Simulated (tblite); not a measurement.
# GFN1-xTB run of CH4Cl2Si (SMILES C[SiH](Cl)Cl)

What is the energy change on altering one bond length of CH4Cl2Si at GFN1-xTB? 

Program for the calculation: tblite 0.8.0.

18 further runs of the same task are left out: 18 set aside as unsound or not needed.

**1. Starting point**

CH4Cl2Si: 8 atoms, total charge 0, spin state singlet. SMILES: `C[SiH](Cl)Cl`. The coordinates come from a PBE0-D4/def2-TZVP relaxation.

Bond lengths: C1–Si2 1.847 Å, Si2–Cl3 2.049 Å, Si2–Cl4 2.049 Å, C1–H5 1.093 Å, C1–H6 1.093 Å, C1–H7 1.092 Å, Si2–H8 1.477 Å. Some angles: C1–Si2–Cl3 109.8°, C1–Si2–Cl4 109.8°, Cl3–Si2–Cl4 108.8°, C1–Si2–H8 113.5°, Cl3–Si2–H8 107.3°, Cl4–Si2–H8 107.4°, Si2–C1–H5 110.1°, Si2–C1–H6 110.1°, Si2–C1–H7 110.4°, H5–C1–H6 108.8°.

**2. Energy and gradient at GFN1-xTB**

script.py

```python
import json
import numpy as np
from tblite.interface import Calculator

symbols = ["C", "Si", "Cl", "Cl", "H", "H", "H", "H"]
numbers = np.array([6, 14, 17, 17, 1, 1, 1, 1])
positions = np.array([  # bohr
    [-0.317852, 1.889915, -0.270231],
    [0.109793, -1.516883, 0.356969],
    [3.712745, -2.179988, 1.611369],
    [-0.468652, -3.534355, -2.896950],
    [-2.234790, 2.251420, -0.946753],
    [-0.006425, 2.974240, 1.459058],
    [1.020263, 2.532422, -1.702832],
    [-1.641227, -2.524485, 2.283923],
])

calc = Calculator("GFN1-xTB", numbers, positions, charge=0, uhf=0)
calc.set("verbosity", 0)
calc.set("accuracy", 0.1)
calc.add("spin-polarization", 1.0)
result = calc.singlepoint()

print(f"E(total): {result.get('energy') * 2625.4996:.8f} kJ/mol")
eps = np.atleast_2d(result.get("orbital-energies")) * 27.211386
occ = np.atleast_2d(result.get("orbital-occupations"))
filled = occ.sum(axis=0) if eps.shape[0] == 1 else occ[0]
homo = np.nonzero(filled > 0.5)[0].max()
print(f"HOMO {eps[0, homo]:.4f} eV")
if homo + 1 < eps.shape[1]:
    print(f"LUMO {eps[0, homo + 1]:.4f} eV, gap {eps[0, homo + 1] - eps[0, homo]:.4f} eV")
mu = result.get("dipole") * 2.541746
print(f"|mu|: {np.linalg.norm(mu):.4f} D, components " + " ".join(f"{c:.4f}" for c in mu))
q = result.get("charges")
g = result.get("gradient")
print("atom     charge      dE/dx        dE/dy        dE/dz   (Eh/bohr)")
for i, s in enumerate(symbols):
    print(f"{s:<2}{i + 1:<3} {q[i]:9.4f} {g[i, 0]:12.7f} {g[i, 1]:12.7f} {g[i, 2]:12.7f}")
print(f"gradient norm {np.linalg.norm(g):.6f} Eh/bohr")
out = {k: np.asarray(result.get(k)).tolist() for k in ("energy", "gradient", "charges", "dipole", "orbital-energies", "orbital-occupations")}
out.update(symbols=symbols, positions=(positions * 0.529177210903).tolist())
json.dump(out, open("results.json", "w"))
```

Launch:

```sh
$ python script.py
```

Standard output:

```text
E(total): -38795.73723418 kJ/mol
HOMO -11.9960 eV
LUMO -4.3962 eV, gap 7.5998 eV
|mu|: 2.4001 D, components -1.2069 2.0097 0.5145
atom     charge      dE/dx        dE/dy        dE/dz   (Eh/bohr)
C 1     -0.1839    0.0034754   -0.0065056   -0.0012809
Si2      0.3343   -0.0087677    0.0368967   -0.0029941
Cl3     -0.1222    0.0100027   -0.0018960    0.0022831
Cl4     -0.1222   -0.0004457   -0.0052580   -0.0089570
H 5      0.0500   -0.0004442   -0.0067729    0.0008042
H 6      0.0500    0.0011131   -0.0062607    0.0025049
H 7      0.0544    0.0007465   -0.0057442    0.0010294
H 8     -0.0605   -0.0056802   -0.0044592    0.0066105
gradient norm 0.044092 Eh/bohr
```

Wall time 0.29 s (1 thread of Intel Xeon at 2.70GHz, shared host).

**3. The distorted shape**

script.py

```python
import json
import numpy as np
from ase import Atoms
from ase.units import Bohr
from tblite.ase import TBLite
from ase.units import Hartree
from ase.units import Debye

atoms = Atoms(["C", "Si", "Cl", "Cl", "H", "H", "H", "H"], positions=Bohr * np.array([
    [-0.531671, 3.593278, -0.583823],
    [0.109793, -1.516883, 0.356969],
    [3.712745, -2.179988, 1.611369],
    [-0.468652, -3.534355, -2.896950],
    [-2.448609, 3.954783, -1.260345],
    [-0.220244, 4.677603, 1.145465],
    [0.806444, 4.235785, -2.016425],
    [-1.641227, -2.524485, 2.283923],
]))
start = atoms.get_positions()

atoms.calc = TBLite(method="GFN1-xTB", charge=0, accuracy=0.1, spin_polarization=1.0)
print(f"Energy: {atoms.get_potential_energy() / Hartree:.6f} Eh")
print(f"Dipole: {np.linalg.norm(atoms.get_dipole_moment()) / Debye:.4f} D")
print("Charges:", np.round(atoms.get_charges(), 4))
print("Forces (eV/angstrom):")
for a, F in zip(atoms, atoms.get_forces()):
    print(f"{a.symbol:<2} {F[0]:11.6f} {F[1]:11.6f} {F[2]:11.6f}")
json.dump(dict(energy=atoms.get_potential_energy(), forces=atoms.get_forces().tolist(), dipole=atoms.get_dipole_moment().tolist(), charges=atoms.get_charges().tolist(),
               symbols=atoms.get_chemical_symbols(), start=start.tolist(), final=atoms.positions.tolist()), open("results.json", "w"))
```

Launch:

```sh
$ python script.py
```

Standard output:

```text
------------------------------------------------------------
  cycle        total energy    energy error   density error
------------------------------------------------------------
      1     -14.66810128923  -1.4744223E+01   3.6011996E-01
      2     -14.68853835175  -2.0437063E-02   1.7814564E-01
      3     -14.67019667865   1.8341673E-02   1.0663719E-01
      4     -14.69492801450  -2.4731336E-02   1.7920343E-02
      5     -14.69599441522  -1.0664007E-03   9.4881743E-03
      6     -14.69620219460  -2.0777939E-04   3.4166200E-03
      7     -14.69625749065  -5.5296043E-05   7.7741627E-04
      8     -14.69625980463  -2.3139815E-06   1.9194666E-04
      9     -14.69625997452  -1.6988992E-07   3.3284767E-05
     10     -14.69625997856  -4.0431392E-09   1.3284330E-05
     11     -14.69625997937  -8.1164409E-10   2.7614598E-06
     12     -14.69625997941  -3.9388937E-11   1.5257389E-07
------------------------------------------------------------

 total:                                   0.019 sec
Energy: -14.696260 Eh
Dipole: 1.3786 D
Charges: [-0.2055  0.3556 -0.0864 -0.0863  0.02    0.02    0.0221 -0.0395]
Forces (eV/angstrom):
C     0.169215   -1.970487    0.435599
Si    0.241474    1.579124   -0.696625
Cl   -0.766351    0.363554   -0.225649
Cl    0.020041    0.617387    0.621145
H     0.149995   -0.316016    0.101015
H     0.012218   -0.361049   -0.048602
H    -0.000460   -0.384113    0.116167
H     0.173868    0.471600   -0.303050
```

Run time: 0.41 s. Hardware: 1 thread of Intel Xeon at 2.70GHz, shared host.

**4. Results**

Level: GFN1-xTB.

```
                                                          quantity         value
                                         first shape: total energy  -14.77652 Eh
                                        first shape: dipole moment        2.40 D
                                          first shape: HOMO energy     -12.00 eV
                                          first shape: LUMO energy      -4.40 eV
                                        first shape: HOMO–LUMO gap       7.60 eV
                             first shape: largest force on an atom    1.956 eV/Å
                                     distorted shape: total energy  -14.69626 Eh
                                    distorted shape: dipole moment        1.38 D
                         distorted shape: largest force on an atom    2.025 eV/Å
energy change with the C1–Si2 bond stretched from 1.847 to 2.771 Å      2.184 eV
```

In words: With the C1–Si2 bond stretched from 1.847 to 2.771 Å the energy rises by 2.18 eV (50 kcal/mol). The first shape isn't relaxed at this level, so the change isn't measured from a minimum. The largest force (first shape) is 1.96 eV/Å: the shape isn't a stationary point for this species at this level. Mulliken charges (first shape) run from -0.18 on C1 to +0.33 on Si2.
